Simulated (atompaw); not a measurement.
# Changing the settings of a PAW (atompaw) potential for V

One potential is built and tested. Then one design choice at a time is changed, to learn what it costs or gains.

Program: atompaw 4.2.0.5. Reference atom: PBEsol, scalar-relativistic, spherical and spin-unpolarised. All values are calculated.

1 further run of the same task is left out (set aside as unsound or not needed).

## 1. Settings

Typed settings, in words:

| Property | Result |
| --- | --- |
| element | vanadium (V, Z = 23) |
| type | PAW |
| frozen core | [Ne] 3s2 |
| valence charge | 11 |
| reference configuration | 3p6 3d3 4s2 4p0 |
| partial waves | 4s (bound): rc 2.20 bohr; 4s channel at 1.5 Ry: rc 2.35 bohr; 3p (bound): rc 1.25 bohr; 4p (bound, empty): rc 1.70 bohr; 3d (bound): rc 2.35 bohr; 3d channel at 1.95 Ry: rc 2.35 bohr |
| local potential | troulliermartins scheme with l = 3 at 1 Ry, radius 1.75 bohr |
| core correction | smooth core density matched at 2.00 bohr |
| augmentation charge | gaussian compensation charge, radius 2.00 bohr; PAW radius 2.35 bohr; waves and projectors: custom polynom vanderbiltortho |

The outer shells as boxes (Hund's rule for the drawing; the calculation is spin-unpolarised):

```
[Ne] core
3s [↑↓]
3p [↑↓][↑↓][↑↓]
3d [↑ ][↑ ][↑ ][  ][  ]
4s [↑↓]
4p [  ][  ][  ]
```

The nodes and maxima of the atom's own shells, from an earlier all-electron run, set the scale for the radii.

All-electron outer shells of the reference configuration (PBEsol, scalar-relativistic, ld1.x):

```
shell  level (eV)  outermost node (bohr)  outermost maximum (bohr)
   2p     -502.79                      –                      0.21
   3s      -70.03                   0.38                      0.82
   3p      -43.95                   0.35                      0.84
   3d       -5.18                      –                      0.90
   4s       -4.72                   1.17                      2.76
   4p       -1.43                   1.30                      3.63
```

## 2. The first potential

File V.input:

```
V 23
GGA-PBESOL scalarrelativistic loggrid 1500 logderivrange -5 5 251
4 4 3 0 0 0
4 1 0
3 2 3
0 0 0
c
c
c
v
c
v
v
v
2
2.35 2.00 1.75 2.00
y
1.5
n
n
y
1.95
n
custom polynom vanderbiltortho gaussian
3 1 troulliermartins
2.20
2.35
1.25
1.70
2.35
2.35
PWSCFOUT
UPFDX 0.0125d0 UPFXMIN -7.d0 UPFZMESH 23.d0
END
```

On the command line:

```sh
atompaw < V.input > V.log
```

The output, the file V (summary file):

```text
 Completed calculations for V (AE)

 Exchange-correlation type: GGA, Perdew-Burke-Ernzerhof modified (PBEsol)

 Radial integration grid is logarithmic 
 r0 =   3.5730895E-04 h =   8.2181060E-03   n =      1500 rmax =   8.0000000E+01

 Scalar relativistic calculation

 AEatom converged in  35 iterations
   nz     =  23.00
   delta  =       2.433955343484E-17

 All Electron Orbital energies:         
  n  l      occupancy      energy
  1  0      2.0000000E+00 -3.9383379E+02
  2  0      2.0000000E+00 -4.4238037E+01
  3  0      2.0000000E+00 -5.1474524E+00
  4  0      2.0000000E+00 -3.4662216E-01
  2  1      6.0000000E+00 -3.6954370E+01
  3  1      6.0000000E+00 -3.2300390E+00
  4  1      0.0000000E+00 -1.0476633E-01
  3  2      3.0000000E+00 -3.8101352E-01

 Total energy
   Total                    :    -1895.97038659044074

 ---
 Completed calculations for V (SC)

 Exchange-correlation type: GGA, Perdew-Burke-Ernzerhof modified (PBEsol)

 Radial integration grid is logarithmic 
 r0 =   3.5730895E-04 h =   8.2181060E-03   n =      1500 rmax =   8.0000000E+01

 Scalar relativistic calculation

 SCatom converged in   1 iterations
   nz     =  23.00
   delta  =       6.576584133693E-18

 Valence Electron Orbital energies:         
  n  l      occupancy      energy
   4  0      2.0000000E+00 -3.4662216E-01
   3  1      6.0000000E+00 -3.2300390E+00
   4  1      0.0000000E+00 -1.0476633E-01
   3  2      3.0000000E+00 -3.8101352E-01

 Total energy
   Total                    :    -1895.97038659053078
   Valence                  :     -168.04101988683846

 PAW parameters: 
       lmax =            2
         rc =    2.3544611682383239     
        irc =         1071
   rc_shape =    2.0140391602612802     
    rc_vloc =    1.7513866334485373     
    rc_core =    2.0140391602612802     
   Vloc: Norm-conserving Troullier-Martins with l= 3;e=   1.0000E+00
   Projector type: polynomial pseudization + Vanderbilt ortho.
   Gaussian compensation charge shape with gausstol =   1.0000E-04

 Number of basis functions     6
 No.   n  nodes  l      Energy         Cp coeff         Occ
  1    4    3    0   -0.3466222E+00  0.2468436E+02  0.2000000E+01
  2  999    4    0    0.1500000E+01  0.5054801E+00  0.0000000E+00
  3    3    1    1   -0.3230039E+01  0.3859653E+01  0.6000000E+01
  4    4    2    1   -0.1047663E+00  0.5232110E+02  0.0000000E+00
  5    3    0    2   -0.3810135E+00  0.4165999E+01  0.3000000E+01
  6  999    1    2    0.1950000E+01 -0.3593698E+01  0.0000000E+00

 Eigenvalues of overlap operator (in the basis of projectors):
    1        1.20274231E-01
    2        9.07506755E-01
    3        2.75240103E+00
    4        3.06956758E+02
    5        2.62952289E+03
    6        6.79149568E+04

 Orbital leakage outside PAW augmentation regions
   orb  is_core?  %out_of_sphere
   1 0    T           0.00
   2 0    T           0.00
   3 0    T           0.25
   4 0    F          78.17
   2 1    T           0.00
   3 1    F           0.82
   4 1    F          92.46
   3 2    F          13.21

 Summary of PAW energies
   Total valence energy     :   -168.04103910461362
   Smooth energy            :     37.57272128718036
   One center               :   -205.61376039179399
   Smooth kinetic           :     36.60547523607163
   Vloc energy              :     -9.52009290671096
   Smooth exch-corr         :     -9.57195648824942
   One-center xc            :    -78.56202310975607
```

Wall time 4.7 s (1 thread, shared host).

All-electron and pseudo partial waves u(r) = r·R(r), from the program's wave files:

```csv
r (bohr),3d AE,3d PS
0.090,0.0308,0.0004
0.181,0.1432,0.0029
0.271,0.2936,0.0097
0.362,0.4445,0.0224
0.452,0.5718,0.0420
0.542,0.6706,0.0694
0.633,0.7415,0.1048
0.723,0.7854,0.1469
0.813,0.8077,0.1949
0.904,0.8130,0.2474
0.994,0.8057,0.3013
1.085,0.7890,0.3552
1.175,0.7663,0.4053
1.265,0.7394,0.4500
1.356,0.7096,0.4877
1.446,0.6788,0.5159
1.537,0.6472,0.5344
1.627,0.6160,0.5427
1.717,0.5854,0.5414
1.808,0.5554,0.5318
1.898,0.5268,0.5157
1.988,0.4994,0.4952
2.079,0.4730,0.4718
2.169,0.4481,0.4480
2.260,0.4243,0.4243
2.350,0.4020,0.4020
```

## 3. Logarithmic derivatives

Taken from the files of the generation run. The phase is arctan(r·u′/u) with u = r·R, unwrapped, with energies in Ry. A pole is an energy at which the radial function vanishes at the test radius. The pseudo phase is shifted by a multiple of π to meet the all-electron one at the reference energy. Levels narrower than the energy grid can be missing from the poles. The last column is the largest difference on the grid between −1 and +1 Ry.

```tsv
channel	radius (bohr)	reference (Ry)	poles AE	poles PS	window around the reference with phases within 0.05 rad (Ry)	largest difference near zero (rad)
s	2.35	-0.35	3.21	3.19	above -4.8	0.000
p	2.35	-0.10	-3.14, 4.25	-3.14, 3.72	below 4.0	0.014
d	2.35	-0.38	-0.04	-0.04	the whole range	0.002
```

Phases (rad) along the scan:

```csv
E (Ry),p AE,p PS,d AE,d PS
-5.00,1.356,1.356,1.382,1.382
-4.52,1.337,1.336,1.372,1.373
-4.04,1.303,1.302,1.360,1.361
-3.56,1.185,1.184,1.346,1.347
-3.08,-1.635,-1.635,1.328,1.329
-2.60,-1.778,-1.778,1.305,1.306
-2.12,-1.828,-1.828,1.272,1.274
-1.64,-1.875,-1.875,1.220,1.221
-1.16,-1.932,-1.932,1.111,1.113
-0.68,-2.014,-2.014,0.628,0.630
-0.20,-2.152,-2.152,-1.409,-1.408
0.28,-2.426,-2.426,-1.723,-1.722
0.76,-3.030,-3.037,-1.859,-1.858
1.24,-3.819,-3.837,-2.001,-2.000
1.72,-4.243,-4.262,-2.241,-2.241
2.20,-4.439,-4.458,-2.791,-2.790
2.68,-4.546,-4.569,-3.703,-3.695
3.16,-4.615,-4.644,-4.213,-4.203
3.64,-4.665,-4.703,-4.428,-4.418
4.12,-4.703,-4.760,-4.541,-4.529
4.60,-4.737,-4.829,-4.611,-4.598
```

## 4. Cutoff and ghost test in a Bessel basis

A separate test, outside the generator: the pseudo-atom's Hamiltonian at the reference potential is diagonalised in spherical Bessel functions j_l(qr) that vanish at 20 bohr, with q² up to the cutoff.

All-electron valence levels (Ry): 4s -0.3466, 3p -3.2300, 4p -0.1048, 3d -0.3810. The lowest levels of each channel (Ry) by cutoff; the last column sums, over occupied levels, occupation times the distance from the level at 400 Ry. A positive value at high cutoff is not a bound level.

```csv
cutoff (Ry),s #1,s #2,p #1,p #2,d #1,f #1,Σ f·Δε (mRy)
8,-6.1444,-0.3403,-0.1406,0.0393,-0.0425,0.1073,19565.1
15,-14.5427,-0.3465,-0.6067,-0.0549,-0.3769,0.1073,15752.3
30,-14.7998,-0.3466,-3.1885,-0.1046,-0.3809,0.1073,250.0
45,-14.8590,-0.3466,-3.2290,-0.1047,-0.3810,0.1073,6.4
70,-14.8736,-0.3466,-3.2296,-0.1047,-0.3810,0.1073,2.5
80,-14.8737,-0.3466,-3.2299,-0.1047,-0.3810,0.1073,0.8
100,-14.8737,-0.3466,-3.2300,-0.1047,-0.3810,0.1073,0.2
400,-14.8738,-0.3466,-3.2300,-0.1047,-0.3810,0.1073,0.0
```

The sum stays within 10 mRy from 45 Ry and within 1 mRy from 80 Ry. The sum leaves out empty levels, which can need more. Ghost test: ghost state, bound below the all-electron valence or empty levels of the same l: s at -202.4 eV.

## 5. Variant: waves 4p (bound, empty): rc 1.34 bohr

Changes to V.input since step 2:

```diff
@@ -28,3 +28,3 @@
 1.25
-1.70
+1.34
 2.35
```

On the command line:

```sh
atompaw < V.input > V.log
```

What the program wrote to the file V (summary file):

```text
 Completed calculations for V (AE)

 Exchange-correlation type: GGA, Perdew-Burke-Ernzerhof modified (PBEsol)

 Radial integration grid is logarithmic 
 r0 =   3.5730895E-04 h =   8.2181060E-03   n =      1500 rmax =   8.0000000E+01

 Scalar relativistic calculation

 AEatom converged in  35 iterations
   nz     =  23.00
   delta  =       2.433955343484E-17

[... all-electron levels as in step 2 ...]

 Total energy
   Total                    :    -1895.97038659044074

 ---
 Completed calculations for V (SC)

 Exchange-correlation type: GGA, Perdew-Burke-Ernzerhof modified (PBEsol)

 Radial integration grid is logarithmic 
 r0 =   3.5730895E-04 h =   8.2181060E-03   n =      1500 rmax =   8.0000000E+01

 Scalar relativistic calculation

 SCatom converged in   1 iterations
   nz     =  23.00
   delta  =       6.576584133693E-18

 Valence Electron Orbital energies:         
  n  l      occupancy      energy
   4  0      2.0000000E+00 -3.4662216E-01
   3  1      6.0000000E+00 -3.2300390E+00
   4  1      0.0000000E+00 -1.0476633E-01
   3  2      3.0000000E+00 -3.8101352E-01

 Total energy
   Total                    :    -1895.97038659053078
   Valence                  :     -168.04101988683846

 PAW parameters: 
       lmax =            2
         rc =    2.3544611682383239     
        irc =         1071
   rc_shape =    2.0140391602612802     
    rc_vloc =    1.7513866334485373     
    rc_core =    2.0140391602612802     
   Vloc: Norm-conserving Troullier-Martins with l= 3;e=   1.0000E+00
   Projector type: polynomial pseudization + Vanderbilt ortho.
   Gaussian compensation charge shape with gausstol =   1.0000E-04

 Number of basis functions     6
 No.   n  nodes  l      Energy         Cp coeff         Occ
  1    4    3    0   -0.3466222E+00  0.2468436E+02  0.2000000E+01
  2  999    4    0    0.1500000E+01  0.5054801E+00  0.0000000E+00
  3    3    1    1   -0.3230039E+01  0.1282679E+02  0.6000000E+01
  4    4    2    1   -0.1047663E+00  0.1308562E+03  0.0000000E+00
  5    3    0    2   -0.3810135E+00  0.4165999E+01  0.3000000E+01
  6  999    1    2    0.1950000E+01 -0.3593698E+01  0.0000000E+00

 Eigenvalues of overlap operator (in the basis of projectors):
    1        1.20274231E-01
    2        2.75240103E+00
    3        3.53513091E+00
    4        3.06956758E+02
    5        2.19511210E+03
    6        2.62952289E+03

 Orbital leakage outside PAW augmentation regions
   orb  is_core?  %out_of_sphere
   1 0    T           0.00
   2 0    T           0.00
   3 0    T           0.25
   4 0    F          78.17
   2 1    T           0.00
   3 1    F           0.82
   4 1    F          92.46
   3 2    F          13.21

 Summary of PAW energies
   Total valence energy     :   -168.04103910461376
   Smooth energy            :     37.57272128718031
   One center               :   -205.61376039179407
   Smooth kinetic           :     36.60547523607163
   Vloc energy              :     -9.52009290671100
   Smooth exch-corr         :     -9.57195648824942
   One-center xc            :    -78.56202310975607
```

Wall time 4.6 s (1 thread, shared host).

Compared with the first run, the loose cutoff stays at 45 Ry and a bound ghost remains (s).

## 6. Changed: all radii scaled by 1.04 (s 2.30, p 1.30, d 2.46 bohr); local potential troulliermartins …

In full, the change is: all radii scaled by 1.04 (s 2.30, p 1.30, d 2.46 bohr); local potential troulliermartins scheme with l = 3 at 1 Ry, radius 1.84 bohr; augmentation gaussian compensation charge, radius 2.10 bohr; PAW radius 2.46 bohr; waves and projectors: custom polynom vanderbiltortho; core correction smooth core density matched at 2.10 bohr.

Changes to V.input since step 5:

```diff
@@ -15,3 +15,3 @@
 2
-2.35 2.00 1.75 2.00
+2.46 2.10 1.84 2.10
 y
@@ -25,8 +25,8 @@
 3 1 troulliermartins
-2.20
-2.35
-1.25
-1.34
-2.35
-2.35
+2.30
+2.46
+1.30
+1.78
+2.46
+2.46
 PWSCFOUT
```

On the command line:

```sh
atompaw < V.input > V.log
```

Output in the file V (summary file):

```text
 Completed calculations for V (AE)

 Exchange-correlation type: GGA, Perdew-Burke-Ernzerhof modified (PBEsol)

 Radial integration grid is logarithmic 
 r0 =   3.5730895E-04 h =   8.2181060E-03   n =      1500 rmax =   8.0000000E+01

 Scalar relativistic calculation

 AEatom converged in  35 iterations
   nz     =  23.00
   delta  =       2.433955343484E-17

[... all-electron levels as in step 2 ...]

 Total energy
   Total                    :    -1895.97038659044074

 ---
 Completed calculations for V (SC)

 Exchange-correlation type: GGA, Perdew-Burke-Ernzerhof modified (PBEsol)

 Radial integration grid is logarithmic 
 r0 =   3.5730895E-04 h =   8.2181060E-03   n =      1500 rmax =   8.0000000E+01

 Scalar relativistic calculation

 SCatom converged in   1 iterations
   nz     =  23.00
   delta  =       6.576584133693E-18

 Valence Electron Orbital energies:         
  n  l      occupancy      energy
   4  0      2.0000000E+00 -3.4662216E-01
   3  1      6.0000000E+00 -3.2300390E+00
   4  1      0.0000000E+00 -1.0476633E-01
   3  2      3.0000000E+00 -3.8101352E-01

 Total energy
   Total                    :    -1895.97038659053078
   Valence                  :     -168.04101988683846

 PAW parameters: 
       lmax =            2
         rc =    2.4734843762691514     
        irc =         1077
   rc_shape =    2.1158558957481937     
    rc_vloc =    1.8399277187562830     
    rc_core =    2.1158558957481937     
   Vloc: Norm-conserving Troullier-Martins with l= 3;e=   1.0000E+00
   Projector type: polynomial pseudization + Vanderbilt ortho.
   Gaussian compensation charge shape with gausstol =   1.0000E-04

 Number of basis functions     6
 No.   n  nodes  l      Energy         Cp coeff         Occ
  1    4    3    0   -0.3466222E+00  0.3485210E+02  0.2000000E+01
  2  999    4    0    0.1500000E+01  0.3750065E+00  0.0000000E+00
  3    3    1    1   -0.3230039E+01  0.7280390E+00  0.6000000E+01
  4    4    2    1   -0.1047663E+00  0.6271951E+02  0.0000000E+00
  5    3    0    2   -0.3810135E+00  0.5486675E+01  0.3000000E+01
  6  999    1    2    0.1950000E+01 -0.3539323E+01  0.0000000E+00

 Eigenvalues of overlap operator (in the basis of projectors):
    1        2.24275673E-02
    2        7.29318046E-01
    3        2.36020455E+00
    4        4.41156043E+02
    5        3.77843326E+03
    6        8.62624774E+03

 Orbital leakage outside PAW augmentation regions
   orb  is_core?  %out_of_sphere
   1 0    T           0.00
   2 0    T           0.00
   3 0    T           0.15
   4 0    F          74.15
   2 1    T           0.00
   3 1    F           0.55
   4 1    F          90.73
   3 2    F          11.42

 Summary of PAW energies
   Total valence energy     :   -168.04103590814492
   Smooth energy            :     32.47492567171598
   One center               :   -200.51596157986091
   Smooth kinetic           :     34.66235267782087
   Vloc energy              :     -9.30714413238556
   Smooth exch-corr         :     -9.03648134917439
   One-center xc            :    -79.09749824883110
```

Run time: 5 s. Hardware: 1 thread, shared host.

Compared with the first run, the loose cutoff stays at 45 Ry and a bound ghost remains (s).

## 7. All runs side by side

Cutoffs, loose and tight: the cutoffs (Ry, on a coarse ladder) from which the occupation-weighted sum of valence levels, in a spherical-Bessel basis at the reference potential, stays within 10 and 1 mRy of its value at 400 Ry; empty and scattering waves don't count. The number of plane waves in a given cell goes as the cutoff to the power 3/2; it is given for the loose cutoff, relative to the first potential. The phase difference is the largest within 1 Ry of zero, over the channels with partial waves. A dash means not determined. The table holds 3 more runs of the series, not printed above.

| change | outcome | cutoff, loose | cutoff, tight | plane waves, relative | bound ghosts | phase difference near zero (rad) | lowest overlap eigenvalue (Bessel basis) |
| --- | --- | --- | --- | --- | --- | --- | --- |
| first potential | generated | 45 Ry | 80 Ry | 1.00 | s | 0.014 | 0.071 |
| waves 4p (bound, empty): rc 1.34 bohr | generated | 45 Ry | 80 Ry | 1.00 | s | 0.002 | 0.071 |
| all radii scaled by 1.04 (s 2.30, p 1.30, d 2.46 bohr); local potential troulliermartins scheme with l = 3 at 1 Ry, radius 1.84 bohr; augmentation gaussian compensation charge, radius 2.10 bohr; PAW radius 2.46 bohr; waves and projectors: custom polynom vanderbiltortho; core correction smooth core density matched at 2.10 bohr | generated | 45 Ry | 80 Ry | 1.00 | s | 0.003 | 0.037 |
| local potential bessel scheme, radius 1.75 bohr | generated | 45 Ry | 80 Ry | 1.00 | none | 0.011 | 0.158 |
| core [Ar], valence charge 5; reference 3d3 4s2 4p0; waves now 4s (bound): rc 3.00 bohr; 4s channel at 0.45 Ry: rc 3.00 bohr; 4p (bound, empty): rc 3.00 bohr; 4p channel at 4 Ry: rc 3.00 bohr; 3d (bound): rc 1.70 bohr; 3d channel at 4.65 Ry: rc 1.70 bohr; local potential troulliermartins scheme with l = 3 at 1 Ry, radius 2.65 bohr; core correction smooth core density matched at 2.35 bohr (was smooth core density matched at 2.00 bohr); augmentation gaussian compensation charge, radius 2.95 bohr; PAW radius 3.00 bohr; waves and projectors: custom polynom vanderbiltortho | failed: atompaw: The overlap operator has at least one negative eigenvalue! | – | – | – | – | – | – |
| waves 4p (bound, empty): rc 1.56 bohr | generated | 45 Ry | 80 Ry | 1.00 | s | 0.004 | 0.071 |

In words: 4 of the 5 potentials written have a bound ghost. 1 of the changes stops the generator.

The first potential by itself. A bound ghost (s) makes it unfit for use: electrons can fall into a state that the atom doesn't have. The potential is of middling hardness: the looser tolerance needs 45 Ry. The slowest occupied level is 3p: taken alone it needs 50 Ry to come within 1 mRy, against 25 Ry for 3d. Near zero energy the phases of the channels with partial waves agree within 0.014 rad.
